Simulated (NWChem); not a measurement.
# C2H6BFSe (SMILES C[Se]B(C)F) at 3 levels

Wanted: a comparison of 3 runs (HF/STO-3G, HF/3-21G, B3LYP/6-31G*) of C2H6BFSe. 

The results are computed with NWChem 7.3.0.

## 1. Starting point

The species is C2H6BFSe (11 atoms), meant as a singlet with charge 0. As SMILES, `C[Se]B(C)F`. Geometry: relaxed at PBE0-D4/def2-TZVP. This is one conformer, not always the lowest.

Bond lengths: C1–Se2 1.950 Å, Se2–B3 1.940 Å, B3–C4 1.559 Å, B3–F5 1.334 Å, C1–H6 1.088 Å, C1–H7 1.087 Å, C1–H8 1.087 Å, C4–H9 1.089 Å, C4–H10 1.096 Å, C4–H11 1.095 Å. Some angles: C1–Se2–B3 101.0°, Se2–B3–C4 127.0°, Se2–B3–F5 114.2°, C4–B3–F5 118.7°, Se2–C1–H6 106.4°, Se2–C1–H7 110.4°, Se2–C1–H8 110.4°, B3–C4–H9 115.0°, B3–C4–H10 108.9°, B3–C4–H11 109.6°.

## 2. Energy and forces at HF/STO-3G (run 1)

mol.nw

```
start mol
memory 2200 mb

geometry units angstroms noautosym nocenter noautoz
  C       -1.223000      -0.325000      -1.372900
  Se      -1.754300       0.212100       0.424900
  B       -0.025800       0.353100       1.295100
  C        1.371900       0.096900       0.654300
  F       -0.086400       0.722900       2.575200
  H       -2.140700      -0.412700      -1.951400
  H       -0.718500      -1.288000      -1.346500
  H       -0.584000       0.432300      -1.820800
  H        1.347700      -0.316500      -0.352800
  H        1.925800       1.042100       0.620100
  H        1.952600      -0.574200       1.295400
end

basis spherical bse
  * library STO-3G
end

scf
  thresh 1e-08
  maxiter 80
  noprint "final vectors analysis"
end

task scf gradient
```

Run with:

```sh
$ nwchem mol.nw > mol.out
```

Log:

```text
[...]
  functions       =    44
[...]
  wavefunction    = RHF
[...]
         Total SCF energy =  -2574.377249968929
      One-electron energy =  -4256.150771391280
      Two-electron energy =   1353.717810453872
 Nuclear repulsion energy =    328.055710968478
        Time for solution =      4.6s
[...]
                         RHF ENERGY GRADIENTS
    atom               coordinates                        gradient
                 x          y          z           x          y          z
   1 C      -2.311135  -0.614161  -2.594405    0.008278  -0.003897  -0.011841
   2 Se     -3.315146   0.400811   0.802945   -0.006459   0.002941   0.009169
   3 B      -0.048755   0.667262   2.447384    0.024044  -0.011924  -0.037546
   4 C       2.592515   0.183114   1.236448   -0.021788   0.000919   0.005612
   5 F      -0.163272   1.366083   4.866422   -0.006419   0.008409   0.027462
   6 H      -4.045336  -0.779890  -3.687611   -0.005757   0.000866   0.001392
   7 H      -1.357768  -2.433967  -2.544516    0.000195  -0.003089   0.003711
   8 H      -1.103600   0.816929  -3.440813    0.000756   0.004452   0.001582
   9 H       2.546784  -0.598098  -0.666695   -0.000339  -0.002181  -0.006899
  10 H       3.639234   1.969283   1.171819    0.003704   0.007202   0.001238
  11 H       3.689879  -1.085081   2.447951    0.003785  -0.003699   0.006119
[...]
```

Run time: 6.9 s. Hardware: 1 thread of Intel Xeon Platinum 8559C (Emerald Rapids), shared host; peak memory 0.1 GiB.

## 3. Energy and gradient at HF/3-21G (run 2)

run.nw

```
start run
memory stack 880 mb heap 220 mb global 1100 mb
geometry units bohr noautosym nocenter noautoz
  C   -2.31113505  -0.61416099  -2.59440500
  Se  -3.31514654   0.40081091   0.80294463
  B   -0.04875493   0.66726229   2.44738430
  C    2.59251527   0.18311446   1.23644780
  F   -0.16327234   1.36608302   4.86642272
  H   -4.04533671  -0.77988997  -3.68761156
  H   -1.35776822  -2.43396725  -2.54451623
  H   -1.10360006   0.81692860  -3.44081333
  H    2.54678390  -0.59809832  -0.66669538
  H    3.63923457   1.96928359   1.17181917
  H    3.68987923  -1.08508074   2.44795122
end
basis spherical bse
  * library 3-21G
end
scf
  singlet
  rhf
  thresh 1e-08
  maxiter 80
end
task scf gradient
```

Run with:

```sh
$ nwchem run.nw > run.out
```

Log:

```text
[...]
  functions       =    70
[...]
  wavefunction    = RHF
[...]
         Total SCF energy =  -2590.825237689910
      One-electron energy =  -4262.078588428733
      Two-electron energy =   1343.197663526146
 Nuclear repulsion energy =    328.055687212677
        Time for solution =      5.3s
[...]
                         RHF ENERGY GRADIENTS
    atom               coordinates                        gradient
                 x          y          z           x          y          z
   1 C      -2.311135  -0.614161  -2.594405   -0.002665   0.004055   0.013850
   2 Se     -3.315147   0.400811   0.802945    0.011583  -0.002372  -0.005979
   3 B      -0.048755   0.667262   2.447384   -0.006882   0.005250   0.016260
   4 C       2.592515   0.183114   1.236448   -0.004350   0.001016   0.002642
   5 F      -0.163272   1.366083   4.866423    0.000510  -0.006797  -0.023593
   6 H      -4.045337  -0.779890  -3.687612   -0.006588  -0.000105  -0.002295
   7 H      -1.357768  -2.433967  -2.544516    0.003007  -0.005974   0.001939
   8 H      -1.103600   0.816929  -3.440813    0.003896   0.005629  -0.001246
   9 H       2.546784  -0.598098  -0.666695   -0.001238  -0.001957  -0.005156
  10 H       3.639235   1.969284   1.171819    0.001112   0.003565   0.000389
  11 H       3.689879  -1.085081   2.447951    0.001614  -0.002310   0.003188
[...]
```

Wall time 7.8 s (1 thread of Intel Xeon Platinum 8559C (Emerald Rapids), shared host); peak memory 0.1 GiB.

## 4. Energy and gradient at B3LYP/6-31G(d) (Cartesian functions) (run 3)

m1.nw

```
echo
start m1
memory stack 880 mb heap 220 mb global 1100 mb
charge 0

geometry units bohr noautosym nocenter noautoz
   C  -2.31113505 -0.61416099 -2.59440500
   Se -3.31514654  0.40081091  0.80294463
   B  -0.04875493  0.66726229  2.44738430
   C   2.59251527  0.18311446  1.23644780
   F  -0.16327234  1.36608302  4.86642272
   H  -4.04533671 -0.77988997 -3.68761156
   H  -1.35776822 -2.43396725 -2.54451623
   H  -1.10360006  0.81692860 -3.44081333
   H   2.54678390 -0.59809832 -0.66669538
   H   3.63923457  1.96928359  1.17181917
   H   3.68987923 -1.08508074  2.44795122
end

basis
   * library 6-31G*
end

dft
   xc b3lyp
   grid fine
   convergence energy 1e-08
   iterations 100
   mulliken
   print medium
end

task dft gradient
```

Run with:

```sh
$ nwchem m1.nw > m1.out
```

Log:

```text
[...]
          Wavefunction type:  closed shell.
          No. of atoms     :    11
          No. of electrons :    66
[...]
          Charge           :     0
          Spin multiplicity:     1
[...]
          AO basis - number of functions:   107
[...]
              XC Information
              --------------
                         B3LYP Method XC Potential
                     Hartree-Fock (Exact) Exchange  0.200
                        Slater Exchange Functional  0.800 local
                    Becke 1988 Exchange Functional  0.720 non-local
              Lee-Yang-Parr Correlation Functional  0.810
                  VWN I RPA Correlation Functional  0.190 local
[...]
 d= 0,ls=0.0,diis     1  -2605.8217048982 -2.93D+03  1.09D-02  1.79D+00     3.9
[...]
 d= 0,ls=0.0,diis    10  -2605.9054055881 -2.51D-09  1.91D-07  7.55D-10    30.3
         Total DFT energy =    -2605.905405588118
      One electron energy =    -4275.631030992234
           Coulomb energy =     1456.506173373557
    Exchange-Corr. energy =     -114.836235182118
 Nuclear repulsion energy =      328.055687212677
[...]
  wavefunction    = closed shell
                         DFT ENERGY GRADIENTS
    atom               coordinates                        gradient
                 x          y          z           x          y          z
   1 C      -2.311135  -0.614161  -2.594405   -0.001244   0.001786   0.006218
   2 Se     -3.315147   0.400811   0.802945    0.008947  -0.002479  -0.006779
   3 B      -0.048755   0.667262   2.447384   -0.001526  -0.000197  -0.001799
   4 C       2.592515   0.183114   1.236448   -0.001592   0.000149   0.000665
   5 F      -0.163272   1.366083   4.866423    0.000406  -0.001268  -0.004221
   6 H      -4.045337  -0.779890  -3.687612    0.001271   0.000370   0.001654
   7 H      -1.357768  -2.433967  -2.544516   -0.001080   0.001745   0.000982
   8 H      -1.103600   0.816929  -3.440813   -0.001242  -0.000786   0.001677
   9 H       2.546784  -0.598098  -0.666695   -0.000884   0.000927   0.002099
  10 H       3.639235   1.969284   1.171819   -0.001590  -0.001676   0.000356
  11 H       3.689879  -1.085081   2.447951   -0.001466   0.001428  -0.000854
[...]
```

Wall time 44 s (1 thread of Intel Xeon Platinum 8559C (Emerald Rapids), shared host); peak memory 0.13 GiB.

## 5. The series

```csv
run,level,Cartesian functions,iteration cap,energy (Eh),dipole moment (D),largest force (eV/Å),wall time
1,HF/STO-3G,no,80,-2574.377250,2.04,2.373,6.9 s
2,HF/3-21G,no,80,-2590.825238,2.82,1.263,7.8 s
3,B3LYP/6-31G* (Cartesian functions),yes,100,-2605.905406,2.48,0.591,44 s
```

## 6. Results

```
                       quantity           value
            run 3: total energy  -2605.90541 Eh
           run 3: dipole moment          2.48 D
             run 3: HOMO energy        -6.53 eV
             run 3: LUMO energy        -0.01 eV
           run 3: HOMO–LUMO gap         6.52 eV
run 3: largest force on an atom      0.591 eV/Å
```

**Reading.** The dipole moment (its size) runs from 2.04 D (HF/STO-3G) to 2.82 D (HF/3-21G). In run 1 the basis is minimal, so the values are rough. All runs together took 59 s, the longest 44 s.
